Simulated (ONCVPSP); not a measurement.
# An ONCV potential for lutetium, from input to tests

Do these settings give a usable potential? It is generated, then checked for transferability, scattering, ghosts and hardness.

The numbers are computed with ONCVPSP 4.0.1.1 (patched build) (PBE, scalar-relativistic, spin-unpolarised reference atom).

## Step 1: The atom and the settings

The settings as typed:

- element: lutetium (Lu, Z = 71)
- type: optimised norm-conserving Vanderbilt (ONCV)
- frozen core: [Kr] 4d10
- valence charge: 25
- reference configuration: 4f14 5s2 5p6 5d1 6s2
- partial waves: 5s+6s: rc 2.25 bohr, ncon 4, nbas 7, qcut 4.2 1/bohr, 2 projectors; 5p: rc 1.70 bohr, ncon 5, nbas 9, qcut 7.5 1/bohr, 1 projector; 5d: rc 2.70 bohr, ncon 3, nbas 8, qcut 5.5 1/bohr, 2 projectors, debl 3.2 Ha; 4f: rc 0.95 bohr, ncon 5, nbas 9, qcut 21.9 1/bohr, local
- local potential: the f channel
- core correction: Teter function, fcfact 4, rcfact 1.25

The outer shells as boxes (Hund's rule for the drawing; the calculation is spin-unpolarised):

```
[Kr] core
4d [↑↓][↑↓][↑↓][↑↓][↑↓]
4f [↑↓][↑↓][↑↓][↑↓][↑↓][↑↓][↑↓]
5s [↑↓]
5p [↑↓][↑↓][↑↓]
5d [↑ ][  ][  ][  ][  ]
6s [↑↓]
```

An earlier all-electron run gives the scale for the radii.

All-electron outer shells of the reference configuration (PBE, scalar-relativistic, ld1.x):

```tsv
shell	level (eV)	outermost node (bohr)	outermost maximum (bohr)
4d	-191.92	0.23	0.48
5s	-61.06	0.57	1.04
5p	-31.66	0.61	1.19
4f	-9.62	–	0.47
6s	-4.66	1.41	3.08
5d	-1.75	0.68	1.84
6p	-1.34	1.73	4.26
```

## Step 2: Generation

Lu.dat

```
# ATOM AND REFERENCE CONFIGURATION
# atsym  z   nc   nv     iexc    psfile
  Lu 71.00    9    5        4      upf
#
#   n    l    f
    1    0    2.00
    2    0    2.00
    2    1    6.00
    3    0    2.00
    3    1    6.00
    3    2   10.00
    4    0    2.00
    4    1    6.00
    4    2   10.00
    4    3   14.00
    5    0    2.00
    5    1    6.00
    5    2    1.00
    6    0    2.00
#
# PSEUDOPOTENTIAL AND OPTIMIZATION
# lmax
    3
#
#   l,   rc,      ep,       ncon, nbas, qcut
    0    2.25    0.00    4    7    4.20
    1    1.70    0.00    5    9    7.50
    2    2.70    0.00    3    8    5.50
    3    0.95    0.00    5    9   21.90
#
# LOCAL POTENTIAL
# lloc, lpopt,  rc(5),   dvloc0
    3    5    0.95    0.00
#
# VANDERBILT-KLEINMAN-BYLANDER PROJECTORs
# l, nproj, debl
    0    2    1.10
    1    1    3.40
    2    2    3.20
    3    0    2.60
#
# MODEL CORE CHARGE
# icmod, fcfact, rcfact
    3    4.00    1.25
#
# LOG DERIVATIVE ANALYSIS
# epsh1, epsh2, depsh
   -4.00    5.00    0.02
#
# OUTPUT GRID
# rlmax, drl
    6.00    0.01
#
# TEST CONFIGURATIONS
# ncnf
    4
# nvcnf
#   n    l    f
    5
    4    3   14.00
    5    0    2.00
    5    1    6.00
    5    2    1.00
    6    0    1.00
#
    5
    4    3   14.00
    5    0    2.00
    5    1    6.00
    5    2    1.00
    6    0    0.00
#
    5
    4    3   14.00
    5    0    2.00
    5    1    6.00
    5    2    0.00
    6    0    0.00
#
    5
    4    3   13.00
    5    0    2.00
    5    1    6.00
    5    2    0.00
    6    0    0.00
#
```

Command:

```sh
$ oncvpsp.x < Lu.dat > Lu.out
```

What the program wrote to Lu.out (without the consistency checks and plot data):

```text
ONCVPSP  (Optimized Norm-Conservinng Vanderbilt PSeudopotential)
scalar-relativistic version 4.0.1.1, modified

#   n    l    f        energy (Ha)
    1    0    2.00    -2.3242682E+03
    2    0    2.00    -3.9564222E+02
    2    1    6.00    -3.4802735E+02
    3    0    2.00    -8.9661796E+01
    3    1    6.00    -7.5375776E+01
    3    2   10.00    -5.8237787E+01
    4    0    2.00    -1.7849423E+01
    4    1    6.00    -1.3162819E+01
    4    2   10.00    -7.0527453E+00
    4    3   14.00    -3.5366993E-01
    5    0    2.00    -2.2438844E+00
    5    1    6.00    -1.1635432E+00
    5    2    1.00    -6.4294425E-02
    6    0    2.00    -1.7122821E-01

Reference configufation results
  iterations    40
  all-electron total energy (Ha)   -1.45633443D+04

Begin loop to  construct optimized pseudo wave functions
and semi-local pseudopoentials for all angular momenta

Calculating optimized projector #   1

 for l=   0

    Fraction of norm inside rc  0.986522
    Optimizing pswf for qcut=   4.20 a_B^-1,  ecut=   8.82 Ha
    Residual kinetic energy error=  2.18D-05 Ha

    Energy error per electron        Cutoff
         Ha          eV             Ha
         0.01000     0.27211        4.09
         0.00100     0.02721        5.37
         0.00010     0.00272        6.81
         0.00001     0.00027       19.74

Calculating optimized projector #   2

 for l=   0

    Fraction of norm inside rc  0.114224
    Optimizing pswf for qcut=   4.20 a_B^-1,  ecut=   8.82 Ha
    Residual kinetic energy error=  2.09D-04 Ha

    Energy error per electron        Cutoff
         Ha          eV             Ha
         0.01000     0.27211        3.15
         0.00100     0.02721        4.63
         0.00010     0.00272       13.42
         0.00001     0.00027       31.84

Calculating optimized projector #   1

 for l=   1

    Fraction of norm inside rc  0.764195
    Optimizing pswf for qcut=   7.51 a_B^-1,  ecut=  28.20 Ha
    Residual kinetic energy error=  5.23D-05 Ha

    Energy error per electron        Cutoff
         Ha          eV             Ha
         0.01000     0.27211       16.07
         0.00100     0.02721       22.12
         0.00010     0.00272       26.90
         0.00001     0.00027       78.27

   Wellstate for l =  2  n =  8
     eigenvalue =   3.1357
     asymptotic potential =   3.6357
     half-point radius =  4.5128

Calculating optimized projector #   1

 for l=   2

    Fraction of norm inside rc  0.540621
    Optimizing pswf for qcut=   5.50 a_B^-1,  ecut=  15.11 Ha
    Residual kinetic energy error=  1.15D-07 Ha

    Energy error per electron        Cutoff
         Ha          eV             Ha
         0.01000     0.27211        6.72
         0.00100     0.02721        9.12
         0.00010     0.00272       11.07
         0.00001     0.00027       12.67

Calculating optimized projector #   2

 for l=   2

    Fraction of norm inside rc  0.206360
    Optimizing pswf for qcut=   5.50 a_B^-1,  ecut=  15.11 Ha
    Residual kinetic energy error=  2.07D-05 Ha

    Energy error per electron        Cutoff
         Ha          eV             Ha
         0.01000     0.27211       10.23
         0.00100     0.02721       12.62
         0.00010     0.00272       14.07
         0.00001     0.00027       17.25

Calculating optimized projector #   1

 for l=   3

    Fraction of norm inside rc  0.784790
    Optimizing pswf for qcut=  21.91 a_B^-1,  ecut= 239.97 Ha
    Residual kinetic energy error=  3.91D-06 Ha

    Energy error per electron        Cutoff
         Ha          eV             Ha
         0.01000     0.27211      159.97
         0.00100     0.02721      183.40
         0.00010     0.00272      202.74
         0.00001     0.00027      221.69

Construct Vanderbilt / Kleinmman-Bylander projectors

B matrix Hermiticity error, ll=   0
   1   2    2.0842E-04

  Orthonormal projector coefficients  4.3185E+01  1.3546E+00

B matrix Hermiticity error, ll=   2
   1   2    1.2327E-04

  Orthonormal projector coefficients  7.2629E+00 -4.4783E+00

Model core correction analysis
  based on d2Exc/dn_idn_j

d2excae - all-electron derivatives

   -2.129007D-02   -1.184412D-02   -8.621215D-03   -2.301615D-03
   -9.829839D-04
   -1.184394D-02   -2.695357D-02   -2.347903D-02   -6.915277D-03
   -1.478059D-03
   -8.621066D-03   -2.347898D-02   -2.416777D-02   -1.055318D-02
   -2.774342D-03
   -2.301555D-03   -6.915169D-03   -1.055314D-02   -1.740342D-02
   -1.771446D-02
   -9.828849D-04   -1.477769D-03   -2.773641D-03   -1.771057D-02
   -2.622847D-02

d2excps - pseudofunction derivatives with no core correction

   -4.020117D-02   -2.172330D-02   -1.047703D-02   -2.299888D-03
   -1.667715D-03
   -2.172350D-02   -2.313655D-02   -2.080761D-02   -6.191138D-03
   -1.395908D-03
   -1.047688D-02   -2.080735D-02   -2.526459D-02   -1.083413D-02
   -2.613306D-03
   -2.299824D-03   -6.190991D-03   -1.083410D-02   -1.772726D-02
   -1.772929D-02
   -1.667632D-03   -1.395613D-03   -2.612606D-03   -1.772543D-02
   -2.621847D-02

rms 2nd derivative error    4.866554E-03

rmatch, rhocmatch    0.7145   35.6909

Teter function model core charge with specified parameters

d2excps - pseudofunction derivatives with core correction

   -3.096484D-02   -1.767033D-02   -9.696034D-03   -2.255876D-03
   -1.345461D-03
   -1.767030D-02   -2.141055D-02   -2.016113D-02   -6.156756D-03
   -1.276233D-03
   -9.695872D-03   -2.016088D-02   -2.501431D-02   -1.083123D-02
   -2.568266D-03
   -2.255811D-03   -6.156607D-03   -1.083120D-02   -1.773086D-02
   -1.772586D-02
   -1.345364D-03   -1.275940D-03   -2.567566D-03   -1.772200D-02
   -2.621000D-02

rms 2nd derivative error    2.960469E-03

Pseudoatom total energy -273.741874

Diagnostic tests using Vanderbilt-Kleinman-Bylander pseudopotentials
  1 or more projectors used as specified by nproj input data

   l    rcore       rmatch      e in        delta e   norm test  slope test

   0   2.2533715   2.3217888  -2.2438844   0.0000010   1.0001509   1.0001340
   0   2.2533715   2.3217888  -0.1712282   0.0000007   1.0000234   1.0000196

   1   1.7010916   1.7527405  -1.1635432  -0.0000066   0.9999959   1.0000089

   2   2.7125029   2.7948603  -0.0642944  -0.0000025   1.0000120   0.9999733
   2   2.7125029   2.7948603   3.1357056  -0.0000067   1.0000507   1.0000507

   3   0.9521899   0.9811005  -0.3536699   0.0000233   1.0000092   0.9999710

 Testing for bound ghosts
   n   l    E NL Schr. Eq   E Basis Diag.   E Cutoff

       0                      -30.607050     37.73  WARNING - GHOST(-)
   1   0       -2.243883       -2.234666     37.73
   2   0       -0.171228       -0.155275     37.73

       1                      -23.580848    104.70  WARNING - GHOST(-)
   2   1       -1.163550       -1.162909    104.70

       2                      -15.701198     46.75  WARNING - GHOST(-)
   3   2       -0.064297       -0.060947     46.75

 Testing for highly-localized positive-energy ghosts
       l    <radius>/rc     E Basis Diag.   E Cutoff

       0        0.451292        0.914942     37.73  WARNING - GHOST(+)

Test configuration 0

   n   l     f        eae           eps        diff
   1   0  2.0000-2324.26820613
   2   0  2.0000 -395.64221708
   2   1  6.0000 -348.02734846
   3   0  2.0000  -89.66179606
   3   1  6.0000  -75.37577554
   3   2 10.0000  -58.23778677
   4   0  2.0000  -17.84942303
   4   1  6.0000  -13.16281919
   4   2 10.0000   -7.05274527
   4   3 14.0000   -0.35366993   -0.35364663    2.33D-05
   5   0  2.0000   -2.24388440   -2.24388343    9.67D-07
   5   1  6.0000   -1.16354316   -1.16354980   -6.65D-06
   5   2  1.0000   -0.06429442   -0.06429694   -2.52D-06
   6   0  2.0000   -0.17122821   -0.17122754    6.71D-07

    Total energies and differences
      AE_ref= -1.45633443D+04  AE_tst= -1.45633443D+04  dif=  0.00D+00
      PS_ref= -2.73741874D+02  PS_tst= -2.73741874D+02  dif=  5.68D-14
      PSP excitation error= -5.68D-14

Test configuration 1

   n   l     f        eae           eps        diff
   1   0  2.0000-2324.51635311
   2   0  2.0000 -395.88900639
   2   1  6.0000 -348.27421229
   3   0  2.0000  -89.90819034
   3   1  6.0000  -75.62217856
   3   2 10.0000  -58.48417305
   4   0  2.0000  -18.09594391
   4   1  6.0000  -13.40936529
   4   2 10.0000   -7.29926503
   4   3 14.0000   -0.60010037   -0.60162174   -1.52D-03
   5   0  2.0000   -2.49061525   -2.49112164   -5.06D-04
   5   1  6.0000   -1.41031480   -1.41020979    1.05D-04
   5   2  1.0000   -0.28920603   -0.28912298    8.31D-05
   6   0  1.0000   -0.37522948   -0.37527833   -4.89D-05

    Total energies and differences
      AE_ref= -1.45633443D+04  AE_tst= -1.45630736D+04  dif=  2.71D-01
      PS_ref= -2.73741874D+02  PS_tst= -2.73471058D+02  dif=  2.71D-01
      PSP excitation error= -1.06D-04

Test configuration 2

   n   l     f        eae           eps        diff
   1   0  2.0000-2324.81237825
   2   0  2.0000 -396.18303970
   2   1  6.0000 -348.56837581
   3   0  2.0000  -90.20111884
   3   1  6.0000  -75.91512588
   3   2 10.0000  -58.77716856
   4   0  2.0000  -18.38923957
   4   1  6.0000  -13.70277486
   4   2 10.0000   -7.59274822
   4   3 14.0000   -0.89339711   -0.89734385   -3.95D-03
   5   0  2.0000   -2.78461510   -2.78569692   -1.08D-03
   5   1  6.0000   -1.70270275   -1.70249063    2.12D-04
   5   2  1.0000   -0.55354634   -0.55330152    2.45D-04

    Total energies and differences
      AE_ref= -1.45633443D+04  AE_tst= -1.45625856D+04  dif=  7.59D-01
      PS_ref= -2.73741874D+02  PS_tst= -2.72982781D+02  dif=  7.59D-01
      PSP excitation error= -3.89D-04

Test configuration 3

psatom: WARNING lschvkbb convergence error n,l,iter=   3   2   3
ea(ii),et,emin,emax -6.429694E-02 -7.072663E-02 -7.072663E-02 -7.072663E-02
run_config: WARNING for fully non-local PS atom, stg. 1
 WARNING no output for configuration 4

Test configuration 4

psatom: WARNING lschvkbb convergence error n,l,iter=   3   2   3
ea(ii),et,emin,emax -6.429694E-02 -7.072663E-02 -7.072663E-02 -7.072663E-02
run_config: WARNING for fully non-local PS atom, stg. 1
 WARNING no output for configuration 5
```

It took 6.2 s on 1 thread of Neoverse-N1, shared host.

Partial waves on a coarse radial grid (AE all-electron, PS pseudo):

| r (bohr) | 5s AE | 5s PS |
| --- | --- | --- |
| 0.135 | 0.3437 | 0.2168 |
| 0.270 | -0.2069 | 0.4216 |
| 0.405 | -0.5661 | 0.6019 |
| 0.540 | -0.1184 | 0.7479 |
| 0.675 | 0.4652 | 0.8534 |
| 0.810 | 0.8693 | 0.9156 |
| 0.945 | 1.0588 | 0.9356 |
| 1.080 | 1.0883 | 0.9174 |
| 1.215 | 1.0211 | 0.8676 |
| 1.350 | 0.9055 | 0.7940 |
| 1.485 | 0.7735 | 0.7048 |
| 1.620 | 0.6435 | 0.6080 |
| 1.755 | 0.5252 | 0.5105 |
| 1.890 | 0.4226 | 0.4182 |
| 2.025 | 0.3363 | 0.3356 |
| 2.160 | 0.2654 | 0.2654 |
| 2.295 | 0.2081 | 0.2081 |
| 2.430 | 0.1623 | 0.1623 |
| 2.565 | 0.1260 | 0.1260 |
| 2.700 | 0.0975 | 0.0975 |
| 2.835 | 0.0753 | 0.0753 |
| 2.970 | 0.0580 | 0.0580 |
| 3.105 | 0.0446 | 0.0445 |
| 3.240 | 0.0342 | 0.0342 |
| 3.375 | 0.0262 | 0.0262 |
| 3.510 | 0.0200 | 0.0200 |

Densities times 4π (e/bohr³); a dash where the program caps the true core:

```
r (bohr)  pseudo valence  true core  model core
   0.135           8.308          –       132.8
   0.405           130.3      273.6       73.52
   0.675           43.09      49.85       20.85
   0.945            15.8      4.609       2.384
   1.215           7.616      0.404     0.03942
   1.485           3.536    0.03704    0.003016
   1.755           1.575   0.003571   2.687e-05
   2.025           0.731  0.0003588   0.0001059
   2.295          0.3798  3.725e-05   4.808e-06
   2.565          0.2277  3.974e-06   4.282e-06
   2.835          0.1534  4.617e-07           0
   3.105          0.1108  4.096e-08           0
   3.375         0.08244          0           0
```

## Step 3: Transferability, from the output's test configurations

2 tests gave no usable energy difference (4f14 5s2 5p6 5d0 6s0; 4f13 5s2 5p6 5d0 6s0).

Excitation and ionisation energies from 4f14 5s2 5p6 5d1 6s2, with the error of the potential.

| valence configuration | charge | ΔE all-electron (eV) | error AE − PS (meV) |
| --- | --- | --- | --- |
| 4f14 5s2 5p6 5d1 6s1 | +1 | 7.366 | -2.9 |
| 4f14 5s2 5p6 5d1 6s0 | +2 | 20.645 | -11 |

## Step 4: Scattering by logarithmic derivatives

Taken from the files of the generation run. The phase is arctan(r·R′/R) of the radial function R, unwrapped, with energies in Ha. A pole is an energy at which the radial function vanishes at the test radius. The pseudo phase is shifted by a multiple of π to meet the all-electron one at the reference energy. Levels narrower than the energy grid can be missing from the poles. The last column is the largest difference on the grid between −0.5 and +0.5 Ha.

| channel | radius (bohr) | reference (Ha) | poles AE | poles PS | window around the reference with phases within 0.05 rad (Ha) | largest difference near zero (rad) |
| --- | --- | --- | --- | --- | --- | --- |
| s | 2.28 | -0.17 | -2.16, 2.65 | -2.16, 0.91, 2.88 | below 0.7 | 0.011 |
| p | 1.72 | -1.16 | -0.01 | -0.04 | below 1.6 | 0.008 |
| d | 2.75 | -0.06 | 0.34, 3.32 | 0.34, 3.32 | the whole range | 0.001 |
| f | 0.96 | -0.35 | 1.26 | 1.37 | below 3.2 | 0.004 |

Phases (rad) along the scan:

| E (Ha) | s AE | s PS | d AE | d PS |
| --- | --- | --- | --- | --- |
| -3.98 | 1.353 | 1.353 | 1.421 | 1.421 |
| -3.50 | 1.323 | 1.323 | 1.409 | 1.409 |
| -3.02 | 1.268 | 1.268 | 1.395 | 1.395 |
| -2.54 | 1.030 | 1.030 | 1.375 | 1.375 |
| -2.06 | -1.667 | -1.667 | 1.347 | 1.347 |
| -1.58 | -1.838 | -1.838 | 1.303 | 1.304 |
| -1.10 | -1.963 | -1.964 | 1.222 | 1.222 |
| -0.62 | -2.185 | -2.186 | 0.985 | 0.986 |
| -0.14 | -2.796 | -2.796 | -0.727 | -0.727 |
| 0.34 | -3.877 | -3.888 | -1.569 | -1.569 |
| 0.82 | -4.343 | -4.430 | -1.846 | -1.843 |
| 1.30 | -4.520 | -7.623 | -2.681 | -2.657 |
| 1.78 | -4.613 | -7.732 | -4.255 | -4.249 |
| 2.26 | -4.673 | -7.796 | -4.535 | -4.534 |
| 2.74 | -4.721 | -7.842 | -4.638 | -4.638 |
| 3.22 | -4.765 | -7.882 | -4.701 | -4.701 |
| 3.70 | -4.813 | -7.921 | -4.754 | -4.754 |
| 4.18 | -4.878 | -7.966 | -4.817 | -4.816 |
| 4.66 | -4.989 | -8.029 | -4.932 | -4.923 |

## Step 5: Convergence and ghost test

Read off the output, the cutoffs (Ha) at which the residual kinetic energy of the hardest occupied pseudo-wave falls to 1 and 0.1 mHa per electron: 183 Ha and 203 Ha.

The program's own ghost test: GHOST(-) flagged for s at -832.9 eV, p at -641.7 eV, d at -427.3 eV; GHOST(+) flagged for s at 24.9 eV.

Cutoff (Ha) at which the first wave of each channel reaches a given error (Ha per electron):

```
  error     s     p     d      f
1.0e-02   4.1  16.1   6.7  160.0
3.2e-03   4.8  19.4   8.0  172.2
1.0e-03   5.4  22.1   9.1  183.4
3.2e-04   6.0  24.7  10.3  194.1
1.0e-04   6.8  26.9  11.1  202.7
3.2e-05   7.7  36.5  11.9  211.2
1.0e-05  19.7  78.3  12.7  221.7
```

## Step 6: What came out

| quantity | value |
| --- | --- |
| cutoffs for 1 and 0.1 mHa per electron, occupied waves | 183 Ha and 203 Ha |
| bound ghosts | s at -832.86 eV, p at -641.67 eV, d at -427.25 eV |
| GHOST(+) flags | s at 25 eV |
| largest test error (AE − PS) | -11 meV, for 4f14 5s2 5p6 5d1 6s0 (2 tests unsolved) |
| largest phase difference near zero energy, channels read | 0.011 rad |
| rms error of d²Exc/dn², without and with the model core | 4.87 and 2.96 mHa |

**Reading.** A bound ghost (s, p, d) makes it unfit for use: electrons can fall into a state that the atom doesn't have. The worst unpolarised test, 4f14 5s2 5p6 5d1 6s0, is off by 11 meV on 20.6 eV; by total energies transferability rates as good where solved. Atomic tests can pass in spite of a ghost, since they solve only for the levels asked. Of the tests 2 gave no usable energy difference, which is a warning in itself. By its cutoff, 183 Ha for the looser tolerance, it is very hard. At the looser tolerance the 4f wave is the slowest; 5p needs 22 Ha. Near zero energy the phases of the channels with partial waves agree within 0.011 rad. The pseudo curves have a pole with no partner nearby in the atom's: s at 0.91 Ha. At positive energy that is a spurious or a displaced resonance. The program also flags highly localised states, GHOST(+) (s). These are tests on the free atom; a crystal test is still owed.
